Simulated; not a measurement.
**GaAs, 8 atoms: a single-point run on a GPU**

Wanted: the ground state of GaAs in a cell of 8 atoms at the typed geometry; the run's time is noted too.

Method: DFT, PBE, PAW, task scf, in a development build.

## (1) Starting point

Symmetry: F-43m, No. 216, cubic system. Conventional cell: a = 5.750 Å, b = 5.750 Å, c = 5.750 Å, α = 90.00°, β = 90.00°, γ = 90.00°. Ga (site symmetry -43m) has 4 As at 2.49 Å as nearest neighbours. Around As (site symmetry -43m) lie 4 Ga at 2.49 Å.

Coordinates:

```cif
data_structure
_symmetry_space_group_name_H-M 'F-43m'
_symmetry_Int_Tables_number 216
_cell_length_a 5.7500
_cell_length_b 5.7500
_cell_length_c 5.7500
_cell_angle_alpha 90.000
_cell_angle_beta 90.000
_cell_angle_gamma 90.000
_cell_volume 190.11
loop_
_atom_site_label
_atom_site_type_symbol
_atom_site_symmetry_multiplicity
_atom_site_Wyckoff_symbol
_atom_site_fract_x
_atom_site_fract_y
_atom_site_fract_z
_atom_site_occupancy
Ga1 Ga 4 a 0.00000 0.00000 0.00000 1
As1 As 4 c 0.25000 0.75000 0.75000 1
```

## (2) The run

input.yaml reads:

```yaml
crystal:
  lattice:
    - [5.75, 0, 0]
    - [0, 5.75, 0]
    - [0, 0, 5.75]
  atoms:
    - { symbol: Ga, position: [0.0, 0.0, 0.0] }
    - { symbol: Ga, position: [0.0, 0.5, 0.5] }
    - { symbol: Ga, position: [0.5, 0.0, 0.5] }
    - { symbol: Ga, position: [0.5, 0.5, 0.0] }
    - { symbol: As, position: [0.25, 0.25, 0.25] }
    - { symbol: As, position: [0.25, 0.75, 0.75] }
    - { symbol: As, position: [0.75, 0.25, 0.75] }
    - { symbol: As, position: [0.75, 0.75, 0.25] }
kpoints:
  mp_grid: { grid: [2, 2, 2], shift: [0, 0, 0] }
  band_path: { path: ["Γ", X, M, "Γ", R], npoints: 32 }
hamiltonian:
  xc: pbe
  dispersion: none
  pseudopotentials: { kind: paw_fr }
magnetization:
  spin_polarized: false
  noncollinear: true
  spin_orbit: true
scf:
  occupations: { method: fixed }
output: {}
```

Started as:

```bash
dft run input.yaml --threads 8 --backend cuda --events-out ev
```

The run wrote its events to ev, one JSON record a line, each with the seconds since the start. Shown abridged and rounded, without the events on hardware, phases and memory, routine notices, empty fields, tables of k points and occupations, and bookkeeping fields. The stream was stored slimmed: long arrays are kept only as their count, sum of squares and largest size, and of events that repeat many times not all were kept.

ev, cut to the lines that bear on the results:

```text
{"event":"step_started","wall_s":0.001,"data":{"kind":"scf"}}
{"event":"scf_started","wall_s":0.251,"data":{"index":0,"role":"production"}}
[...]
{"event":"nscf","wall_s":1.793,"data":{"n_k":4,"n_bands":88,"n_guard_bands":0,"n_alloc":4,"k_batch":1,"real_solve":{"used":false,"reason":"noncollinear"}}}
{"event":"nscf","wall_s":2.186,"data":{"n_k":129,"n_bands":97,"n_guard_bands":9,"n_alloc":8,"k_batch":1,"real_solve":{"used":false,"reason":"noncollinear"}}}
{"event":"finished","wall_s":16.120,"data":{"n_iterations":8,"converged":true,"free_energy_ev":-24721.346399,"memory":{"peak_rss_gib":4.139771}}}
{"event":"device_alloc_peak","wall_s":16.156,"data":{"alloc_peak_gib":[9.502387]}}
{"event":"step_finished","wall_s":16.156,"data":{"kind":"scf"}}
```

Wall time 17 s (1 × NVIDIA GB300 with 8 threads of Arm Neoverse V2 (Grace), shared host); peak host memory 4.1 GiB. Peak allocation on the GPU: 9.5 GiB.

## (3) Read from the stream

Residual in the first SCF:

(pass, log10 dr2): (1, 0.3), (2, 0.0), (3, -1.8), (4, -2.4), (5, -3.3), (6, -4.9), (7, -6.7), (8, -8.0)

The clock, by part of the run:

```
       stage  seconds  share (%)
    start-up     0.25          2
   first SCF      1.5          9
all after it       14         89
```

## (4) What came out

```
                      quantity                                                                           value
time per pass of the first SCF                                                                          0.19 s
                   free energy                                             -24721.3464 eV (-3090.1683 eV/atom)
          electrons solved for                                                                              72
             SCF passes in all                                                                               8
                     wall time  17 s (1 × NVIDIA GB300 with 8 threads of Arm Neoverse V2 (Grace), shared host)
```

**Reading.** The largest share of the engine's clock (89 %) was the work after the first SCF. The k sampling stands for a supercell only 12 Å thick at its thinnest, so the values belong to these settings.
